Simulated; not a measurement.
# HfTi3O8: the cost of one run

The runs shown are made with an electronic-structure code. PAW datasets, plane waves, zero pressure. (Calculated; spin-unpolarised; the phase may be known or hypothetical.)

**1. The structure to begin with**

It is orthorhombic, Pmm2 (No. 25); a = 3.449 Å, b = 6.898 Å, c = 5.013 Å in the conventional setting, 9.94 Å³ an atom. Around Ti lie 4 O at 1.99 Å; around Hf lie 4 O at 1.99 Å; around O lie 2 Ti at 1.99 Å; around O lie 1 Hf at 1.99 Å and 1 Ti at 1.99 Å.

Structure file:

```xyz
12
Lattice="3.4489 0.0000 0.0000 0.0000 6.8977 0.0000 0.0000 0.0000 5.0132" Properties=species:S:1:pos:R:3 pbc="T T T"
Ti    1.7244    1.7244    2.5066
Hf    0.0000    0.0000    0.0000
O     1.7244    0.0000    1.5180
O     0.0000    1.7244    0.9886
O     0.0000    1.7244    3.4952
O     1.7244    0.0000    4.0245
Ti    1.7244    5.1733    2.5066
Ti    0.0000    3.4489    0.0000
O     1.7244    3.4489    1.5180
O     0.0000    5.1733    0.9886
O     0.0000    5.1733    3.4952
O     1.7244    3.4489    4.0245
```

**2. Relaxing with PBE**

The input, input.yaml:

```yaml
crystal:
  lattice:
    - [3.44885283, 0.0, 0.0]
    - [0.0, 6.89770566, 0.0]
    - [0.0, 0.0, 5.0131791]
  atoms:
    - { symbol: Ti, position: [0.5, 0.25, 0.5] }
    - { symbol: Hf, position: [0.0, 0.0, 0.0] }
    - { symbol: O, position: [0.5, 0.0, 0.30279212] }
    - { symbol: O, position: [0.0, 0.25, 0.19720788] }
    - { symbol: O, position: [0.0, 0.25, 0.69720788] }
    - { symbol: O, position: [0.5, 0.0, 0.80279212] }
    - { symbol: Ti, position: [0.5, 0.75, 0.5] }
    - { symbol: Ti, position: [0.0, 0.5, 0.0] }
    - { symbol: O, position: [0.5, 0.5, 0.30279212] }
    - { symbol: O, position: [0.0, 0.75, 0.19720788] }
    - { symbol: O, position: [0.0, 0.75, 0.69720788] }
    - { symbol: O, position: [0.5, 0.5, 0.80279212] }
kpoints:
  mp_grid: { grid: [6, 4, 6] }
hamiltonian:
  xc: pbe
scf:
  occupations: { method: fermi_dirac, width: 0.02 }
relax:
  f_tol: 0.005
  cell: {}
```

**Question.** How long does this run take on 1 × NVIDIA H100 80GB HBM3 with 2 threads of AMD EPYC 7R13 (Zen 3), shared host, and how much memory does it need?

About 1.7 min, with a peak of 1.3 GiB on the host.
